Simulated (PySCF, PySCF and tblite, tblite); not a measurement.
# C₃H₁₀BNO: a path driven as rotation about a bond, and NMR exchange, part 3 of 3

PySCF and tblite. Atoms count from 0. The steps go on from the part before.

## (16) Shieldings, end: PBE0/6-311+G(2d,p)

What the job is given:

```
{"job": {"kind": "nmr", "xc": "PBE0", "basis": "6-311+G(2d,p)", "pop": false}, "charge": 0, "multiplicity": 1}
C     -1.242065    -1.567951     0.062616
N     -1.050027    -0.140904     0.206167
B      0.029716     0.732291    -0.030347
C     -0.222964     2.283050     0.277843
O      1.274386     0.445353    -0.486291
C      1.828149    -0.794239    -0.829585
H     -0.377353    -2.029272    -0.401933
H     -1.403045    -2.039369     1.038954
H     -2.117457    -1.774404    -0.561972
H     -1.883764     0.294391     0.571736
H     -1.066858     2.671148    -0.288054
H     -0.443196     2.446617     1.330515
H      0.646472     2.882312     0.027692
H      1.317034    -1.237294    -1.690780
H      1.798986    -1.496369     0.009842
H      2.872540    -0.617452    -1.099663
```

The log of the run:

```text
coarse grid: 12696 points
cycle   1  E = -274.9043933314  dE =  5.580e-01  |g| = 6.884e-01  |ddm| = 3.043e+00
cycle   2  E = -274.8110392174  dE =  9.335e-02  |g| = 9.916e-01  |ddm| = 1.281e+00
cycle   3  E = -275.0011842318  dE = -1.901e-01  |g| = 1.232e-01  |ddm| = 8.043e-01
cycle   4  E = -275.0037166012  dE = -2.532e-03  |g| = 4.440e-02  |ddm| = 8.783e-02
cycle   5  E = -275.0041063493  dE = -3.897e-04  |g| = 1.226e-02  |ddm| = 3.040e-02
cycle   6  E = -275.0041343351  dE = -2.799e-05  |g| = 3.722e-03  |ddm| = 8.661e-03
cycle   7  E = -275.0041372098  dE = -2.875e-06  |g| = 3.946e-04  |ddm| = 2.346e-03
final grid: 120752 points
cycle   8  E = -274.9984129566  dE = -8.892e-05  |g| = 1.102e-02  |ddm| = 6.564e-02
cycle   9  E = -274.9983947485  dE =  1.821e-05  |g| = 1.489e-02  |ddm| = 1.433e-02
cycle  10  E = -274.9984367428  dE = -4.199e-05  |g| = 2.064e-03  |ddm| = 8.012e-03
cycle  11  E = -274.9984375996  dE = -8.568e-07  |g| = 2.625e-04  |ddm| = 1.464e-03
cycle  12  E = -274.9984376144  dE = -1.476e-08  |g| = 6.816e-05  |ddm| = 2.540e-04
cycle  13  E = -274.9984376154  dE = -1.016e-09  |g| = 1.792e-05  |ddm| = 7.062e-05
cycle  14  E = -274.9984376155  dE = -6.935e-11  |g| = 7.061e-06  |ddm| = 1.763e-05
converged SCF energy = -274.9984376155

GIAO shielding tensors (ppm)
atom      isotropic    diamagn.    paramagn.     s11        s22        s33       span
  0 C      157.642     244.076     -86.434    135.505    148.628    188.793     53.289
  1 N      185.053     308.376    -123.323    134.004    201.812    219.344     85.341
  2 B       76.255     186.540    -110.284     57.528     72.595     98.643     41.115
  3 C      187.704     248.057     -60.353    175.391    185.507    202.214     26.823
  4 O      248.448     385.910    -137.462    154.753    247.356    343.236    188.483
  5 C      134.461     245.133    -110.671    110.284    112.428    180.672     70.388
  6 H       28.378      30.422      -2.044     23.632     29.825     31.679      8.047
  7 H       29.012      29.627      -0.615     24.359     27.040     35.638     11.279
  8 H       29.100      29.546      -0.446     24.414     27.230     35.657     11.243
  9 H       29.637      31.795      -2.158     21.489     32.384     35.037     13.548
 10 H       32.071      30.725       1.346     28.173     30.542     37.499      9.326
 11 H       32.025      30.811       1.214     28.255     30.377     37.443      9.188
 12 H       32.214      31.243       0.971     27.896     30.726     38.020     10.124
 13 H       27.796      30.253      -2.457     24.185     26.136     33.067      8.881
 14 H       27.773      30.321      -2.548     24.098     26.311     32.910      8.812
 15 H       28.010      30.732      -2.721     23.921     26.550     33.560      9.640
```

Wall time 18 s (1 thread of AMD EPYC 9R45, shared host); peak memory 0.89 GiB.

This run: HOMO -7.00 eV, LUMO 0.07 eV; dipole 2.25 D.

## (17) Single-point energy: PBE0/6-311+G(2d,p)

What the job is given:

```
{"job": {"kind": "sp", "xc": "PBE0", "basis": "6-311+G(2d,p)", "pop": false}, "charge": 0, "multiplicity": 1}
C      0.192132    -1.188777     1.969982
N     -0.408977    -0.615087     0.781362
B      0.254525     0.506571     0.084548
C     -0.467723     1.923032     0.050302
O      1.438649     0.428676    -0.538942
C      2.237083    -0.721742    -0.664680
H      0.497059    -0.375065     2.626729
H     -0.551072    -1.793145     2.494914
H      1.074149    -1.821321     1.780447
H     -0.755321    -1.340706     0.168102
H     -1.447592     1.843595    -0.413254
H     -0.634609     2.290888     1.059461
H      0.108145     2.665689    -0.492795
H      2.781217    -0.650475    -1.608544
H      1.636373    -1.635287    -0.662963
H      2.955572    -0.765504     0.158031
```

The log of the run:

```text
coarse grid: 12696 points
cycle   1  E = -274.8783951740  dE =  5.364e-01  |g| = 6.959e-01  |ddm| = 3.069e+00
cycle   2  E = -274.7841831926  dE =  9.421e-02  |g| = 9.997e-01  |ddm| = 1.675e+00
cycle   3  E = -274.9768889506  dE = -1.927e-01  |g| = 1.216e-01  |ddm| = 1.006e+00
cycle   4  E = -274.9793953670  dE = -2.506e-03  |g| = 4.470e-02  |ddm| = 1.224e-01
cycle   5  E = -274.9797880927  dE = -3.927e-04  |g| = 1.154e-02  |ddm| = 4.143e-02
cycle   6  E = -274.9798128483  dE = -2.476e-05  |g| = 3.545e-03  |ddm| = 1.248e-02
cycle   7  E = -274.9798154305  dE = -2.582e-06  |g| = 3.460e-04  |ddm| = 2.783e-03
final grid: 120752 points
cycle   8  E = -274.9736277968  dE = -6.703e-05  |g| = 1.210e-02  |ddm| = 8.941e-02
cycle   9  E = -274.9735994219  dE =  2.837e-05  |g| = 1.733e-02  |ddm| = 1.809e-02
cycle  10  E = -274.9736562314  dE = -5.681e-05  |g| = 2.088e-03  |ddm| = 1.254e-02
cycle  11  E = -274.9736571112  dE = -8.798e-07  |g| = 2.213e-04  |ddm| = 1.435e-03
cycle  12  E = -274.9736571210  dE = -9.796e-09  |g| = 8.318e-05  |ddm| = 3.113e-04
cycle  13  E = -274.9736571223  dE = -1.322e-09  |g| = 3.007e-05  |ddm| = 1.466e-04
cycle  14  E = -274.9736571225  dE = -1.736e-10  |g| = 5.447e-06  |ddm| = 2.423e-05
converged SCF energy = -274.9736571225
```

Run time: 9.4 s. Hardware: 1 thread of AMD EPYC 9R45, shared host; peak memory 0.66 GiB.

In short: HOMO -6.31 eV, LUMO -0.03 eV; dipole 2.13 D.

## (18) Second level: PBE0/6-311+G(2d,p) + D3(BJ)

What the job is given:

```
{"job": {"smiles": "CNB(C)OC", "charge": 0, "mult": 1, "motion": "rotation", "what": "aminoborane", "atoms": [2, 1], "drives": [{"terms": [["t", [3, 2, 1, 0], 0.25], ["t", [3, 2, 1, 9], 0.25], ["t", [4, 2, 1, 0], 0.25], ["t", [4, 2, 1, 9], 0.25]], "by": 180, "n": 12}], "flip": [2, 1], "study": "path", "level": {"kind": "nmr", "xc": "PBE0", "basis": "6-311+G(2d,p)", "wide": true}, "fields": [60, 700, 800], "first": 4, "seed": 90, "refine": {"xc": "PBE0", "basis": "def2-SVP"}, "kind": "pathvar"}, "charge": 0, "multiplicity": 1}
C     -1.864620    -0.847653     0.517899
N     -0.469006    -0.693223     0.183646
B      0.188898     0.453522    -0.289558
C     -0.582149     1.827282    -0.533528
O      1.525582     0.457979    -0.566602
C      2.361958    -0.655856    -0.411598
H     -2.381595     0.091842     0.345359
H     -2.332427    -1.622151    -0.098367
H     -1.987851    -1.126456     1.569382
H      0.051349    -1.545737     0.327488
H     -1.381138     1.717203    -1.263195
H     -1.031692     2.204055     0.382372
H      0.098505     2.587766    -0.902833
H      3.368502    -0.354334    -0.707118
H      2.041480    -1.488824    -1.047400
H      2.386607    -0.996472     0.629647
```

The log of the run:

```text
stationary points (kcal/mol above the start)
  n  kind          group   xTB      DFT    lowest mode
  0  minimum      Cs       0.00     0.00      99.4
  1  saddle       C1      14.54    17.35    -148.0
  2  saddle       C1      16.54    19.68    -196.8
  3  minimum      C1       3.06     4.25      24.1

GFN2-xTB energies: T/K, barrier G, reaction G (kcal/mol), k forward, k back (1/s)
 150.00    13.83     2.84   4.48e-08   0.000309
 200.00    13.90     2.81    0.00547       3.22
 250.00    14.00     2.79       6.31        873
 298.15    14.10     2.79        612   3.38e+04
 350.00    14.23     2.79    2.1e+04   5.81e+05
 400.00    14.37     2.80   2.71e+05    4.6e+06
 500.00    14.68     2.84      1e+07   8.75e+07

PBE0/pcSseg-1 + D3(BJ) energies: T/K, barrier G, reaction G (kcal/mol), k forward, k back (1/s)
 150.00    16.83     3.99   1.86e-12      6e-07
 200.00    16.91     3.96    2.8e-06     0.0295
 250.00    17.00     3.94     0.0145       20.1
 298.15    17.11     3.93       3.67    1.4e+03
 350.00    17.24     3.94        263   3.77e+04
 400.00    17.38     3.95   5.74e+03   4.11e+05
 500.00    17.68     3.99   4.42e+05   1.22e+07

PBE0/6-311+G(2d,p) + D3(BJ) energies: T/K, barrier G, reaction G (kcal/mol), k forward, k back (1/s)
 150.00    16.64     4.02   3.61e-12   1.31e-06
 200.00    16.71     3.99   4.61e-06     0.0532
 250.00    16.80     3.98     0.0217       32.4
 298.15    16.91     3.97       5.19   2.11e+03
 350.00    17.04     3.97        357   5.38e+04
 400.00    17.18     3.98   7.56e+03   5.66e+05
 500.00    17.49     4.02   5.59e+05    1.6e+07
```

Wall time 7.2 min (1 thread of AMD EPYC 9R45, shared host); peak memory 0.91 GiB. This counts the runs that the step sums up.

Barriers by level (kcal/mol; entropies in cal/(mol K)). Zero-point and thermal terms come from xTB in every row. ΔG‡ leaves symmetry out; the rate counts equivalent paths (a factor of 2) and all 2 saddles; effective ΔG‡, where given, is the barrier that would give that rate by Eyring's equation alone:

| level | ΔE‡ | with zero-point | ΔH‡ | ΔS‡ | ΔG‡ (298 K) | ΔE of reaction | k at 298 K (1/s) | effective ΔG‡ |
| --- | --- | --- | --- | --- | --- | --- | --- | --- |
| GFN2-xTB | 14.54 | 13.76 | 13.41 | -2.3 | 14.10 | 3.06 | 6.1e+02 | 13.65 |
| PBE0/pcSseg-1 + D3(BJ) | 17.55 | 16.76 | 16.42 | -2.3 | 17.11 | 4.21 | 3.7 | 16.68 |
| PBE0/6-311+G(2d,p) + D3(BJ) | 17.35 | 16.57 | 16.22 | -2.3 | 16.91 | 4.24 | 5.2 | 16.48 |

## (19) Summary of results

This closing draws on all 3 parts.

| quantity | value |
| --- | --- |
| barrier (PBE0/pcSseg-1 + D3(BJ)) | ΔE‡ 17.6, ΔG‡(298 K) 17.1 kcal/mol |
| barrier (GFN2-xTB) | ΔE‡ 14.5 kcal/mol |
| rate at 298 K | 3.7 s⁻¹ |
| end of the path | 4.2 kcal/mol from the start |
| stages that failed or stayed incomplete | 1 |

**Reading.** DFT puts the top 17.6 kcal/mol above the start (xTB: 14.5); the rate from the DFT barrier is 3.7 s⁻¹ at 298 K. An error of 1.4 kcal/mol changes that rate tenfold. PBE0/6-311+G(2d,p) + D3(BJ) moves the barrier from 17.6 to 17.4 kcal/mol.
